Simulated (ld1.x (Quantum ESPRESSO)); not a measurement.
# A TM potential for Pb, from input to tests

Do these settings give a usable potential? It is generated, then checked for transferability, scattering, ghosts and hardness.

Method: ld1.x (Quantum ESPRESSO) 7.5, PBE, scalar-relativistic.

## (1) The design

The settings as typed:

* element: lead (Pb, Z = 82)
* type: norm-conserving Troullier–Martins (Kleinman–Bylander form)
* frozen core: [Xe] 4f14 5d10
* valence charge: 4
* reference configuration: 6s2 6p2
* partial waves: 6s (bound): rc 1.70 bohr; 6p (bound): rc 2.85 bohr; 6d channel at 0.4 Ry: rc 2.65 bohr
* local potential: the d channel
* core correction: Bessel-smoothed model core, default radius (core density twice the valence density)

An earlier all-electron run gives the scale for the radii.

All-electron outer shells of the reference configuration (PBE, scalar-relativistic, ld1.x):

```csv
shell,level (eV),outermost node (bohr),outermost maximum (bohr)
5p,-85.83,0.49,0.88
5d,-21.18,0.52,1.07
6s,-12.04,1.01,1.95
6p,-3.50,1.18,2.67
```

## (2) Generation

File Pb.in:

```
 &input
   title='Pb', zed=82., rel=1, dft='PBE', iswitch=3,
   config='[Xe] 4f14 5d10 6s2 6p2 6d-2',
   nld=3, rlderiv=3.10, eminld=-3.0, emaxld=5.0, deld=0.02
 /
 &inputp
   pseudotype=2, tm=.true., lloc=2,
   nlcc=.true., new_core_ps=.true.,
   file_pseudopw='Pb.UPF', file_wfcaegen='ae.wfc', file_wfcncgen='nc.wfc', file_beta='beta', file_chi='chi'
 /
3
6S  1  0   2.00   0.00  1.70  1.70  0.0
6P  2  1   2.00   0.00  2.85  2.85  0.0
6D  3  2  -2.00   0.40  2.65  2.65  0.0
 &test
   configts(1)='6s2 6p2'
 /
```

Launch:

```bash
ld1.x < Pb.in > Pb.out
```

The output, Pb.out (without the banner and most projector matrices):

```text
     Program LD1 v.7.5
     --------------------------- All-electron run ----------------------------

     Pb
     scalar relativistic calculation

     atomic number is 82.00
     dft =PBE   lsd =0 sic =0 latt =0  beta=0.20 tr2=1.0E-14
     Exchange-correlation= PBE
                           (   1   4   3   4   0   0   0)
     mesh =1281 r(mesh) =  98.81810 a.u. xmin = -7.00 dx = 0.01250
     1 Ry =  13.60569312 eV, c = 137.03599908

     n l     nl                  e(Ry)          e(Ha)          e(eV)
     1 0     1S 1( 2.00)     -6478.0679     -3239.0339    -88138.6038
     2 0     2S 1( 2.00)     -1158.6573      -579.3286    -15764.3356
     2 1     2P 1( 6.00)      -993.6451      -496.8225    -13519.2297
     3 0     3S 1( 2.00)      -278.1385      -139.0693     -3784.2672
     3 1     3P 1( 6.00)      -230.8358      -115.4179     -3140.6813
     4 0     4S 1( 2.00)       -62.9731       -31.4865      -856.7923
     4 1     4P 1( 6.00)       -47.4752       -23.7376      -645.9325
     3 2     3D 1(10.00)      -182.6494       -91.3247     -2485.0723
     5 0     5S 1( 2.00)       -10.5956        -5.2978      -144.1611
     5 1     5P 1( 6.00)        -6.3087        -3.1544       -85.8346
     4 2     4D 1(10.00)       -29.5533       -14.7766      -402.0927
     4 3     4F 1(14.00)        -9.7674        -4.8837      -132.8923
     5 2     5D 1(10.00)        -1.5565        -0.7782       -21.1771
     6 0     6S 1( 2.00)        -0.8849        -0.4425       -12.0398
     6 1     6P 1( 2.00)        -0.2571        -0.1285        -3.4974

     final scf error:  3.7E-15 reached in  31 iterations

     Etot =  -41763.824751 Ry,  -20881.912375 Ha, -568225.783204 eV

     Ekin =   47222.243069 Ry,   23611.121535 Ha,  642491.347777 eV
     Encl = -104292.783425 Ry,  -52146.391713 Ha,-1418975.606225 eV
     Eh   =   16079.498780 Ry,    8039.749390 Ha,  218772.725967 eV
     Exc  =    -772.783175 Ry,    -386.391587 Ha,  -10514.250723 eV

     normalization and overlap integrals

     s(1S/1S) =  1.000000  <r> =   0.0160  <r2> =    0.0004  r(max) =   0.0099
     s(2S/2S) =  1.000000  <r> =   0.0676  <r2> =    0.0054  r(max) =   0.0575
     s(2P/2P) =  1.000000  <r> =   0.0614  <r2> =    0.0046  r(max) =   0.0476
     s(3S/3S) =  1.000000  <r> =   0.1745  <r2> =    0.0348  r(max) =   0.1601
     s(3P/3P) =  1.000000  <r> =   0.1765  <r2> =    0.0361  r(max) =   0.1622
     s(4S/4S) =  1.000000  <r> =   0.3842  <r2> =    0.1665  r(max) =   0.3609
     s(4P/4P) =  1.000000  <r> =   0.4100  <r2> =    0.1909  r(max) =   0.3842
     s(3D/3D) =  1.000000  <r> =   0.1599  <r2> =    0.0299  r(max) =   0.1311
     s(5S/5S) =  1.000000  <r> =   0.8534  <r2> =    0.8160  r(max) =   0.7932
     s(5P/5P) =  1.000000  <r> =   0.9771  <r2> =    1.0769  r(max) =   0.8766
     s(4D/4D) =  1.000000  <r> =   0.4310  <r2> =    0.2143  r(max) =   0.3890
     s(4F/4F) =  1.000000  <r> =   0.4539  <r2> =    0.2467  r(max) =   0.3520
     s(5D/5D) =  1.000000  <r> =   1.3050  <r2> =    1.9863  r(max) =   1.0707
     s(6S/6S) =  1.000000  <r> =   2.3105  <r2> =    6.0709  r(max) =   1.9509
     s(6P/6P) =  1.000000  <r> =   3.3779  <r2> =   13.3649  r(max) =   2.6665

     ------------------------ End of All-electron run ------------------------

     --------------------- Generating NC pseudopotential ---------------------

      Generating local pot.: lloc=2, matching radius rcloc =   2.6500

      Computing core charge for nlcc:

       r > 1.90 : true rho core
      Core charge pseudized with two Bessel functions
      Integrated core pseudo-charge :  14.76

      Wfc   6S  rcut= 1.679  Using Troullier-Martins method

      Wfc   6P  rcut= 2.839  Using Troullier-Martins method

     ------------------- End of pseudopotential generation -------------------

     [... the all-electron block is printed once more ...]


     Computing logarithmic derivative in   3.11756
     Computing logarithmic derivative in   3.11756
     Computing the partial wave expansion
     R is outside the sphere for l=    0 j= 0.00
     R is outside the sphere for l=    1 j= 0.00
       no projector for channel:   2

     ---------------------- Testing the pseudopotential ----------------------

     Pb
     scalar relativistic calculation

     atomic number is 82.00   valence charge is  4.00
     dft =PBE   lsd =0 sic =0 latt =0  beta=0.20 tr2=1.0E-14
     mesh =1281 r(mesh) =  98.81810 xmin = -7.00 dx = 0.01250

     n l     nl             e AE (Ry)        e PS (Ry)    De AE-PS (Ry)
     1 0     6S   1( 2.00)       -0.88491       -0.88491       -0.00000
     2 1     6P   1( 2.00)       -0.25706       -0.25706        0.00000

     eps = 1.5E-17  iter =  4

     Etot =  -41763.824751 Ry,  -20881.912375 Ha, -568225.783204 eV
     Etotps =   -28.499841 Ry,     -14.249920 Ha,    -387.760087 eV

     Ekin =       2.102553 Ry,       1.051277 Ha,      28.606696 eV
     Encl =      -9.087971 Ry,      -4.543985 Ha,    -123.648141 eV
     Ehrt =       5.119071 Ry,       2.559535 Ha,      69.648506 eV
     Ecxc =     -24.085080 Ry,     -12.042540 Ha,    -327.694204 eV
     (Ecc =     -21.384141 Ry,     -10.692071 Ha,    -290.946063 eV)
     Epseu=      -2.548414 Ry,      -1.274207 Ha,     -34.672944 eV

     ---------------------- End of pseudopotential test ----------------------
```

Run time: 2 s. Hardware: 1 thread of Neoverse-N1, shared host. (Generation and the later configuration tests together.)

All-electron and pseudo partial waves u(r) = r·R(r), from the program's wave files:

```
r (bohr)    6p AE   6p PS    6s AE   6s PS
   0.143  -0.1045  0.0027  -0.1618  0.0415
   0.285   0.1488  0.0110   0.2410  0.0815
   0.428   0.0674  0.0249   0.0228  0.1195
   0.570  -0.1383  0.0445  -0.2967  0.1550
   0.713  -0.2494  0.0704  -0.3736  0.1907
   0.855  -0.2425  0.1024  -0.2463  0.2311
   0.998  -0.1580  0.1412  -0.0260  0.2839
   1.140  -0.0393  0.1861   0.2027  0.3563
   1.283   0.0872  0.2370   0.4012  0.4523
   1.425   0.2043  0.2920   0.5523  0.5606
   1.568   0.3066  0.3497   0.6577  0.6579
   1.710   0.3907  0.4065   0.7218  0.7218
   1.853   0.4579  0.4599   0.7534  0.7534
   1.995   0.5090  0.5062   0.7594  0.7594
   2.138   0.5465  0.5435   0.7466  0.7466
   2.280   0.5721  0.5703   0.7206  0.7206
   2.423   0.5878  0.5872   0.6854  0.6854
   2.565   0.5953  0.5952   0.6448  0.6448
   2.708   0.5960  0.5960   0.6008  0.6008
   2.850   0.5913  0.5913   0.5559  0.5559
   2.992   0.5823  0.5823   0.5113  0.5113
   3.135   0.5697  0.5697   0.4674  0.4674
   3.278   0.5545  0.5545   0.4255  0.4255
   3.420   0.5374  0.5374   0.3861  0.3861
   3.563   0.5187  0.5187   0.3489  0.3489
   3.705   0.4991  0.4991   0.3147  0.3147
```

## (3) Testing the new file in other configurations

File Pb.test.in:

```
 &input
   title='Pb', zed=82., rel=1, dft='PBE', iswitch=2,
   config='[Xe] 4f14 5d10 6s2 6p2 6d-2'
 /
 &test
   file_pseudo='Pb.UPF', nconf=8,
   configts(1)='6s2 6p2',
   configts(2)='6s2 6p1',
   configts(3)='6s2 6p0',
   configts(4)='6s1 6p0',
   configts(5)='6s0 6p4',
   configts(6)='6s2 6p2.3',
   configts(7)='6s1 6p3',
   configts(8)='6s2 6p1.5'
 /
```

Launch:

```bash
ld1.x < Pb.test.in > Pb.test.out
```

Pb.test.out, the pseudopotential blocks, each with the warnings that came before it:

```text
     ---------------------- Testing the pseudopotential ----------------------

     Pb
     scalar relativistic calculation

     atomic number is 82.00   valence charge is  4.00
     dft =PBE   lsd =0 sic =0 latt =0  beta=0.20 tr2=1.0E-14
     mesh =1281 r(mesh) =  98.81810 xmin = -7.00 dx = 0.01250

     n l     nl             e AE (Ry)        e PS (Ry)    De AE-PS (Ry)
     1 0     6S   1( 2.00)       -0.88491       -0.88491       -0.00000
     2 1     6P   1( 2.00)       -0.25706       -0.25706        0.00000

     eps = 1.1E-16  iter =  4

     Etot =  -41763.824751 Ry,  -20881.912375 Ha, -568225.783202 eV
     Etotps =   -28.499841 Ry,     -14.249920 Ha,    -387.760086 eV

     Ekin =       2.102553 Ry,       1.051277 Ha,      28.606696 eV
     Encl =      -9.087971 Ry,      -4.543985 Ha,    -123.648141 eV
     Ehrt =       5.119071 Ry,       2.559535 Ha,      69.648506 eV
     Ecxc =     -24.085080 Ry,     -12.042540 Ha,    -327.694204 eV
     (Ecc =     -21.384141 Ry,     -10.692071 Ha,    -290.946063 eV)
     Epseu=      -2.548414 Ry,      -1.274207 Ha,     -34.672944 eV

     ---------------------- End of pseudopotential test ----------------------

     ---------------------- Testing the pseudopotential ----------------------

     Pb
     [...]
     n l     nl             e AE (Ry)        e PS (Ry)    De AE-PS (Ry)
     1 0     6S   1( 2.00)       -1.41319       -1.42041        0.00723  !
     2 1     6P   1( 1.00)       -0.72442       -0.72829        0.00387

     eps = 5.5E-15  iter =  7

     Etot =  -41763.341467 Ry,  -20881.670733 Ha, -568219.207784 eV
     Etotps =   -28.014818 Ry,     -14.007409 Ha,    -381.161019 eV
     dEtot_ae =       0.483284 Ry
     dEtot_ps =       0.485023 Ry,   Delta E=      -0.001738 Ry

     [...]
     ---------------------- End of pseudopotential test ----------------------

     ---------------------- Testing the pseudopotential ----------------------

     Pb
     [...]
     n l     nl             e AE (Ry)        e PS (Ry)    De AE-PS (Ry)
     1 0     6S   1( 2.00)       -2.01698       -2.03832        0.02134  !
     2 1     6P   1( 0.00)       -1.26226       -1.27499        0.01272  !

     eps = 1.1E-15  iter =  6

     Etot =  -41762.353306 Ry,  -20881.176653 Ha, -568205.763176 eV
     Etotps =   -27.018274 Ry,     -13.509137 Ha,    -367.602340 eV
     dEtot_ae =       1.471445 Ry
     dEtot_ps =       1.481567 Ry,   Delta E=      -0.010122 Ry

     [...]
     ---------------------- End of pseudopotential test ----------------------

     Warning: n=2, l=1 expected 0 nodes, found 1
     ---------------------- Testing the pseudopotential ----------------------

     Pb
     [...]
     n l     nl             e AE (Ry)        e PS (Ry)    De AE-PS (Ry)
     1 0     6S   1( 1.00)       -2.75538       -2.81006        0.05468  !
     2 1     6P   1( 0.00)       -1.91770       -1.91770        0.00000

     eps = 8.0E-15  iter =  5

     Etot =  -41759.971226 Ry,  -20879.985613 Ha, -568173.353323 eV
     Etotps =   -24.597841 Ry,     -12.298920 Ha,    -334.670672 eV
     dEtot_ae =       3.853525 Ry
     dEtot_ps =       3.902000 Ry,   Delta E=      -0.048475 Ry

     [...]
     ---------------------- End of pseudopotential test ----------------------

     ---------------------- Testing the pseudopotential ----------------------

     Pb
     [...]
     n l     nl             e AE (Ry)        e PS (Ry)    De AE-PS (Ry)
     1 0     6S   1( 0.00)       -1.03930       -1.05825        0.01896  !
     2 1     6P   1( 4.00)       -0.35807       -0.36304        0.00497

     eps = 3.7E-15  iter =  9

     Etot =  -41762.513921 Ry,  -20881.256960 Ha, -568207.948447 eV
     Etotps =   -27.174904 Ry,     -13.587452 Ha,    -369.733411 eV
     dEtot_ae =       1.310830 Ry
     dEtot_ps =       1.324936 Ry,   Delta E=      -0.014106 Ry

     [...]
     ---------------------- End of pseudopotential test ----------------------

     ---------------------- Testing the pseudopotential ----------------------

     Pb
     [...]
     n l     nl             e AE (Ry)        e PS (Ry)    De AE-PS (Ry)
     1 0     6S   1( 2.00)       -0.74856       -0.74776       -0.00080
     2 1     6P   1( 2.30)       -0.13670       -0.13642       -0.00027

     eps = 1.3E-15  iter =  9

     Etot =  -41763.883499 Ry,  -20881.941749 Ha, -568226.582509 eV
     Etotps =   -28.558564 Ry,     -14.279282 Ha,    -388.559058 eV
     dEtot_ae =      -0.058748 Ry
     dEtot_ps =      -0.058723 Ry,   Delta E=      -0.000025 Ry

     [...]
     ---------------------- End of pseudopotential test ----------------------

     ---------------------- Testing the pseudopotential ----------------------

     Pb
     [...]
     n l     nl             e AE (Ry)        e PS (Ry)    De AE-PS (Ry)
     1 0     6S   1( 1.00)       -0.96606       -0.97523        0.00918  !
     2 1     6P   1( 3.00)       -0.31000       -0.31231        0.00230

     eps = 4.9E-16  iter = 12

     Etot =  -41763.182638 Ry,  -20881.591319 Ha, -568217.046807 eV
     Etotps =   -27.854157 Ry,     -13.927079 Ha,    -378.975116 eV
     dEtot_ae =       0.642113 Ry
     dEtot_ps =       0.645683 Ry,   Delta E=      -0.003570 Ry

     [...]
     ---------------------- End of pseudopotential test ----------------------

     ---------------------- Testing the pseudopotential ----------------------

     Pb
     [...]
     n l     nl             e AE (Ry)        e PS (Ry)    De AE-PS (Ry)
     1 0     6S   1( 2.00)       -1.13725       -1.13995        0.00270
     2 1     6P   1( 1.50)       -0.47991       -0.48122        0.00131

     eps = 8.3E-15  iter =  8

     Etot =  -41763.641607 Ry,  -20881.820804 Ha, -568223.291409 eV
     Etotps =   -28.316345 Ry,     -14.158173 Ha,    -385.263504 eV
     dEtot_ae =       0.183143 Ry
     dEtot_ps =       0.183495 Ry,   Delta E=      -0.000352 Ry

     [...]
     ---------------------- End of pseudopotential test ----------------------
```

Excitation and ionisation energies from 6s2 6p2, with the error of the potential. A star marks tests that logged a warning.

```csv
valence configuration,charge,ΔE all-electron (eV),error AE − PS (meV)
6s2 6p1,+1,6.575,-24
6s2 6p0,+2,20.020,-138
6s1 6p0 *,+3,52.430,-660
6s0 6p4,0,17.835,-192
6s2 6p2.3,-0.3,-0.799,-0.3
6s1 6p3,0,8.736,-49
6s2 6p1.5,+0.5,2.492,-4.8
```

## (4) Scattering by logarithmic derivatives

Taken from the files of the generation run. The phase is arctan(r·u′/u) with u = r·R, unwrapped, with energies in Ry. A pole is an energy at which the radial function vanishes at the test radius. The pseudo phase is shifted by a multiple of π to meet the all-electron one at the reference energy. Levels narrower than the energy grid can be missing from the poles. The last column is the largest difference on the grid between −1 and +1 Ry.

```tsv
channel	radius (bohr)	reference (Ry)	poles AE	poles PS	window around the reference with phases within 0.05 rad (Ry)	largest difference near zero (rad)
s	3.12	-0.88	-0.35	-0.34, 2.27	below 1.2	0.006
p	3.12	-0.26	0.92	0.99	below 2.2	0.012
d	3.12	0.40	-1.51, 2.98	1.32, 4.92	-1.1 to 0.7	0.224
```

Phases (rad) along the scan:

```
E (Ry)    d AE    d PS    p AE    p PS
 -3.00   1.381  -1.753   1.364   1.366
 -2.52   1.360  -1.768   1.339   1.342
 -2.04   1.320  -1.787   1.302   1.305
 -1.56  -1.270  -1.812   1.240   1.244
 -1.08  -1.804  -1.848   1.111   1.115
 -0.60  -1.877  -1.902   0.667   0.672
 -0.12  -1.984  -1.998  -0.878  -0.877
  0.36  -2.223  -2.223  -1.401  -1.395
  0.84  -3.034  -3.258  -1.554  -1.542
  1.32  -4.138  -4.709  -1.639  -1.620
  1.80  -4.478  -5.737  -1.711  -1.680
  2.28  -4.611  -7.236  -1.797  -1.739
  2.76  -4.686  -7.569  -1.948  -1.817
  3.24  -4.740  -7.692  -2.369  -1.949
  3.72  -4.789  -7.760  -3.672  -2.273
  4.20  -4.843  -7.805  -4.309  -3.309
  4.68  -4.918  -7.839  -4.495  -4.171
```

## (5) Cutoff and ghost test in a Bessel basis

A separate test, outside the generator: the pseudo-atom's Hamiltonian at the reference potential is diagonalised in spherical Bessel functions j_l(qr) that vanish at 20 bohr, with q² up to the cutoff.

All-electron valence levels (Ry): 6s -0.8849, 6p -0.2571. The lowest levels of each channel (Ry) by cutoff; the last column sums, over occupied levels, occupation times the distance from the level at 400 Ry. A positive value at high cutoff is not a bound level.

```
cutoff (Ry)      s #1     s #2     p #1     p #2    d #1    f #1  Σ f·Δε (mRy)
          8  -17.7308  -0.8565  -0.8313  -0.2449  0.0450  0.1026          81.3
         12  -19.8482  -0.8681  -4.2190  -0.2568  0.0449  0.1026          34.3
         18  -19.9502  -0.8707  -6.3202  -0.2569  0.0447  0.1026          28.9
         25  -20.0604  -0.8780  -6.7050  -0.2571  0.0446  0.1026          13.9
         30  -20.0770  -0.8810  -6.7701  -0.2571  0.0445  0.1026           8.0
         35  -20.0788  -0.8812  -6.8061  -0.2571  0.0445  0.1026           7.4
         40  -20.0855  -0.8817  -6.8178  -0.2571  0.0445  0.1026           6.4
         50  -20.0910  -0.8838  -6.8224  -0.2571  0.0445  0.1026           2.3
         60  -20.0918  -0.8844  -6.8243  -0.2571  0.0445  0.1026           1.2
         80  -20.0931  -0.8846  -6.8256  -0.2571  0.0445  0.1026           0.8
        100  -20.0975  -0.8848  -6.8257  -0.2571  0.0445  0.1026           0.2
        400  -20.0996  -0.8850  -6.8258  -0.2571  0.0445  0.1026           0.0
```

The sum stays within 10 mRy from 30 Ry and within 1 mRy from 80 Ry. The sum leaves out empty levels, which can need more. Ghost test: ghost states, bound below the all-electron valence or empty levels of the same l: s at -273.5 eV, p at -92.9 eV.

## (6) Outcome

```
                                                quantity                                               value
               cutoffs for 10 and 1 mRy, occupied levels                                     30 Ry and 80 Ry
                                            bound ghosts                     s at -273.47 eV, p at -92.87 eV
                            largest test error (AE − PS)  -660 meV, for 6s1 6p0 (this test logged a warning)
largest phase difference near zero energy, channels read                                           0.224 rad
```

In words: It has a bound ghost (s, p), a state that the atom doesn't have, and that rules the file out. The worst unpolarised test, 6s1 6p0, is off by 660 meV on 52.4 eV; by total energies transferability rates as poor. That test lies far up in energy; among those under 40 eV, nearer to bonding, the largest error is 192 meV. The potential is soft on the atom at that tolerance: the looser tolerance needs 30 Ry. The tighter tolerance needs 80 Ry, and converged work needs a cutoff nearer that. The slowest occupied level is 6s: taken alone it needs 55 Ry to come within 1 mRy, against 12 Ry for 6p. Of the channels read, d scatters worst near zero energy, by up to 0.22 rad. These are tests on the free atom; a crystal test is still owed.
